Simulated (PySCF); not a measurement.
# H₆PtO₆ (-2): ligand-field states, spin distribution, part 3 of 3

PySCF 2.14.0. Atoms count from 0. Earlier steps stand in the parts before.

### 9 Ligand-field states: state-averaged CASSCF (avg hs) in water

The job: settings as JSON, then the geometry in Å.

```
{"job": {"kind": "lf", "basis": {"metal": "x2c-TZVPall", "ligand": "x2c-SVPall"}, "nevpt": true, "solvent": "water", "avg": "hs"}, "charge": -2, "metal": "Pt", "open_shell": "d6"}
Pt     0.000000     0.000000     0.000000
O      0.097896     2.002748     0.097896
H      0.044169     2.090851     1.061776
O     -0.097896    -2.002748    -0.097896
H     -0.044169    -2.090851    -1.061776
O      0.097896     0.097896     2.002748
H      1.061776     0.044169     2.090851
O     -0.097896    -0.097896    -2.002748
H     -1.061776    -0.044169    -2.090851
O      2.002748     0.097896     0.097896
H      2.090851     1.061776     0.044169
O     -2.002748    -0.097896    -0.097896
H     -2.090851    -1.061776    -0.044169
```

Level: state-averaged CASSCF of the metal d shell, SC-NEVPT2 on the averaged canonical orbitals, state-interaction spin-orbit coupling.

Standard output:

```text
basis functions 195, electrons 134, active (6e, 5o)
stage 1: DIIS on the effective Fock matrix, level shift 0.30
cycle   1  E = -18858.3725312473  dE = -1.886e+04  max|g| = 2.921e+00
cycle   2  E = -18863.2329529803  dE = -4.860e+00  max|g| = 1.678e+00
cycle   3  E = -18865.2574716866  dE = -2.025e+00  max|g| = 8.138e-01
cycle   4  E = -18865.5553425834  dE = -2.979e-01  max|g| = 5.214e-02
cycle   5  E = -18865.5613693892  dE = -6.027e-03  max|g| = 1.682e-02
cycle   6  E = -18865.5621998796  dE = -8.305e-04  max|g| = 2.152e-02
cycle   7  E = -18865.5626064871  dE = -4.066e-04  max|g| = 1.017e-02
cycle   8  E = -18865.5627587684  dE = -1.523e-04  max|g| = 2.252e-03
cycle   9  E = -18865.5627812450  dE = -2.248e-05  max|g| = 1.438e-03
cycle  10  E = -18865.5627923883  dE = -1.114e-05  max|g| = 9.152e-04
cycle  11  E = -18865.5627955468  dE = -3.159e-06  max|g| = 5.395e-04
cycle  12  E = -18865.5627961475  dE = -6.007e-07  max|g| = 4.071e-04
cycle  13  E = -18865.5627965857  dE = -4.382e-07  max|g| = 3.214e-04
cycle  14  E = -18865.5627968091  dE = -2.234e-07  max|g| = 2.728e-04
cycle  15  E = -18865.5627969817  dE = -1.727e-07  max|g| = 1.626e-04
cycle  16  E = -18865.5627970105  dE = -2.879e-08  max|g| = 1.693e-04
cycle  17  E = -18865.5627969915  dE =  1.899e-08  max|g| = 1.933e-04
cycle  18  E = -18865.5627969619  dE =  2.961e-08  max|g| = 2.215e-04
cycle  19  E = -18865.5627968814  dE =  8.053e-08  max|g| = 2.827e-04
cycle  20  E = -18865.5627967268  dE =  1.546e-07  max|g| = 3.719e-04
cycle  21  E = -18865.5627964044  dE =  3.224e-07  max|g| = 5.060e-04
cycle  22  E = -18865.5627957017  dE =  7.027e-07  max|g| = 7.090e-04
cycle  23  E = -18865.5627940736  dE =  1.628e-06  max|g| = 1.035e-03
cycle  24  E = -18865.5627903809  dE =  3.693e-06  max|g| = 1.531e-03
cycle  25  E = -18865.5627816248  dE =  8.756e-06  max|g| = 2.077e-03
cycle  26  E = -18865.5627614468  dE =  2.018e-05  max|g| = 3.443e-03
stage 2: quasi-Newton rotations from the point of smallest gradient
cycle  28  E = -18865.5627970771  dE = -9.538e-08  max|g| = 6.801e-05
cycle  29  E = -18865.5627971138  dE = -3.666e-08  max|g| = 5.275e-05
cycle  30  E = -18865.5627971194  dE = -5.588e-09  max|g| = 1.948e-05
cycle  31  E = -18865.5627971201  dE = -6.985e-10  max|g| = 4.308e-06
converged average energy = -18865.5627971201

 mult deg   label        CASSCF/cm-1   NEVPT2/cm-1
   1   1   1Ag                 0.0           0.0
   3   2   3Eg             27369.4       34982.7
   3   1   3Ag             27661.4       35694.9
   3   2   3Eg             33079.8       39020.3
   3   1   3Ag             32630.5       39051.6
   1   2   1Eg             32564.9       39506.1
   1   1   1Ag             32895.8       40162.3
   1   1   1Ag             41485.9       46405.4
   1   2   1Eg             42501.1       46973.7
   5   2   5Eg             47630.1       63706.4
   5   1   5Ag             49118.7       65766.7
   3   1   3Ag             61296.8       74234.5
   3   2   3Eg             61339.3       74666.0
   3   2   3Eg             62206.5       74927.9
   3   1   3Ag             62901.1       76338.0
   3   1   3Ag             64516.5       76934.5
   3   1   3Ag             67086.7       77918.0
   3   2   3Eg             67214.5       78233.8
   3   2   3Eg             65929.9       78841.5
   1   2   1Eg             67406.3       79738.3
   3   2   3Eg             66292.3       79788.0
   1   2   1Eg             69907.8       81408.7
   1   1   1Ag             69238.8       81633.1
   1   1   1Ag             70968.5       82443.2
   1   2   1Eg             74016.0       83796.2
   1   1   1Ag             75235.9       85691.7
   1   2   1Eg             75764.8       85784.6
   3   2   3Eg             79993.7       86030.5
   1   1   1Ag             76784.8       86062.1
   1   1   1Ag             76212.7       86549.9
   3   1   3Ag             81523.6       88063.7
   3   1   3Ag             79255.7       90233.5
   1   2   1Eg             84824.0       92447.0
   1   1   1Ag             88015.5       93306.8
   1   2   1Eg             89657.5       95640.9
   1   2   1Eg             98207.9      104105.6
   5   2   5Eg             84973.3      104556.9
   1   1   1Ag            103707.1      110275.4
   3   2   3Eg             98319.0      115114.5
   3   1   3Ag            100177.0      116615.8
   3   2   3Eg            100844.6      117538.8
   3   1   3Ag            102209.9      119030.3
   3   2   3Eg            102976.3      119306.8
   3   1   3Ag            103150.1      119499.1
   3   2   3Eg            104965.8      120082.4
   3   1   3Ag            106791.3      120316.9
   1   1   1Ag            106730.7      121495.5
   1   1   1Ag            107660.2      122779.2
   1   2   1Eg            108415.7      123230.6
   1   2   1Eg            114879.9      124210.1
   1   2   1Eg            110562.3      124344.4
   1   1   1Ag            116932.4      124855.9
   1   1   1Ag            111583.4      125781.6
   3   2   3Eg            117066.0      128512.9
   3   1   3Ag            118371.1      129522.5
   3   2   3Eg            119652.1      130864.3
   3   1   3Ag            119515.9      130914.7
   1   1   1Ag            123997.0      133818.3
   1   2   1Eg            123669.6      134141.6
   1   2   1Eg            126704.3      136501.1

spin-orbit levels / cm-1
      0.00  x1  1Ag 0.93 3Eg 0.05
  32310.93  x2  3Eg 0.62 3Eg 0.23 3Ag 0.06
  33497.33  x1  3Ag 0.39 3Eg 0.31 3Eg 0.09
  33545.81  x2  3Eg 0.56 3Ag 0.26 3Ag 0.09
  33686.43  x1  3Eg 0.33 3Ag 0.21 1Ag 0.15
  34119.18  x2  3Eg 0.28 1Eg 0.20 3Ag 0.19
  39426.70  x1  3Eg 0.49 3Ag 0.33 1Ag 0.06
  39689.61  x1  3Eg 0.60 3Ag 0.20 1Ag 0.15
  39853.13  x2  3Eg 0.32 3Ag 0.28 3Eg 0.24
  41149.95  x2  3Eg 0.48 3Ag 0.20 3Eg 0.16
  42321.05  x2  3Eg 0.46 3Ag 0.40 3Eg 0.05
  42775.79  x1  3Eg 0.88 3Eg 0.07
  43163.81  x2  1Eg 0.61 3Eg 0.22 3Ag 0.14
  43466.30  x1  3Eg 0.82 3Ag 0.08 1Ag 0.05
  44417.00  x1  1Ag 0.56 3Ag 0.40
  48439.22  x1  1Ag 0.88 3Ag 0.06
  48598.33  x2  1Eg 0.90 3Eg 0.03
  61748.42  x2  5Eg 0.76 5Ag 0.15 3Ag 0.04
  62005.12  x1  5Eg 0.66 5Ag 0.24 3Ag 0.05
  64585.40  x1  5Eg 0.94
  65023.62  x2  5Eg 0.82 5Ag 0.11
  66140.59  x2  5Eg 0.60 5Ag 0.33
  68490.76  x1  5Ag 0.54 5Eg 0.32 3Ag 0.04
  68540.55  x1  5Eg 0.81 5Ag 0.06 3Eg 0.04
  68542.85  x1  5Eg 0.89 3Eg 0.05 3Eg 0.03
  68572.89  x2  5Ag 0.60 5Eg 0.25 3Ag 0.04
  68741.89  x2  5Ag 0.60 5Eg 0.30 3Eg 0.04
  71849.00  x2  3Eg 0.27 3Ag 0.18 3Eg 0.14
  73752.70  x1  3Eg 0.61 3Ag 0.16 3Eg 0.08
  74607.07  x2  3Eg 0.45 3Ag 0.22 3Eg 0.08
```

Run time: 31 s. Hardware: 1 thread of AMD EPYC 7R43, shared host; peak memory 0.86 GiB.

Warnings kept with the result: strongly covalent, metal-shell active space is small for this complex.

In short:

| quantity | value |
| --- | --- |
| spin-orbit constant ζ | 4305 cm⁻¹ |

Powder susceptibility:

| T (K) | χT (cm³ K/mol) | μ(eff) |
| --- | --- | --- |
| 2 | 0.000 | 0.03 |
| 20 | 0.001 | 0.08 |
| 100 | 0.004 | 0.17 |
| 300 | 0.011 | 0.30 |

### 10 The runs side by side

From the NEVPT2 states (cm⁻¹; the spread is that of the fitted one-electron ligand-field levels):

```csv
step,setting,ground state,next state,orbital spread,Racah B,ζ,"μ(eff), 300 K"
3,as given,1Ag,3Eg at 33534,39750,600,4138,0.29
8,basis x2c-TZVPall,1Ag,3Eg at 32360,38562,584,4134,0.29
9,avg hs,1Ag,3Eg at 34983,40868,639,4305,0.30
```

### 11 Results

What follows sums up all 3 parts.

| quantity | value |
| --- | --- |
| point group | S6 |
| rotational constants (main isotopes) | 2.06, 1.70, 1.70 GHz |
| spin-orbit constant ζ (step 3, state-averaged CASSCF in water) | 4138 cm⁻¹ |
| ground multiplicity, μ(eff) at 300 K (step 3, 6 donors at 2.01 Å) | 1, 0.29 μB |
| ground multiplicity, μ(eff) at 300 K (step 8, 6 donors at 2.01 Å) | 1, 0.29 μB |
| ground multiplicity, μ(eff) at 300 K (step 9, 6 donors at 2.01 Å) | 1, 0.30 μB |

Relaxing lowered the energy by 1.503 eV in 9 steps; the close pair that moved most is Pt0–O11, from 1.944 to 2.008 Å. In step 3, χT goes from 0.00 at 2 K to 0.01 cm³ K/mol at 300 K: the ground level is non-magnetic, and only a small temperature-independent term remains. The spread of the ligand-field levels runs from 38562 cm⁻¹ (basis x2c-TZVPall) to 40868 cm⁻¹ (avg hs); μ(eff) at 300 K: 0.29 to 0.30 μB. The bonding is strongly covalent, and an active space of the metal's shell alone is small for it, so these values are rough.
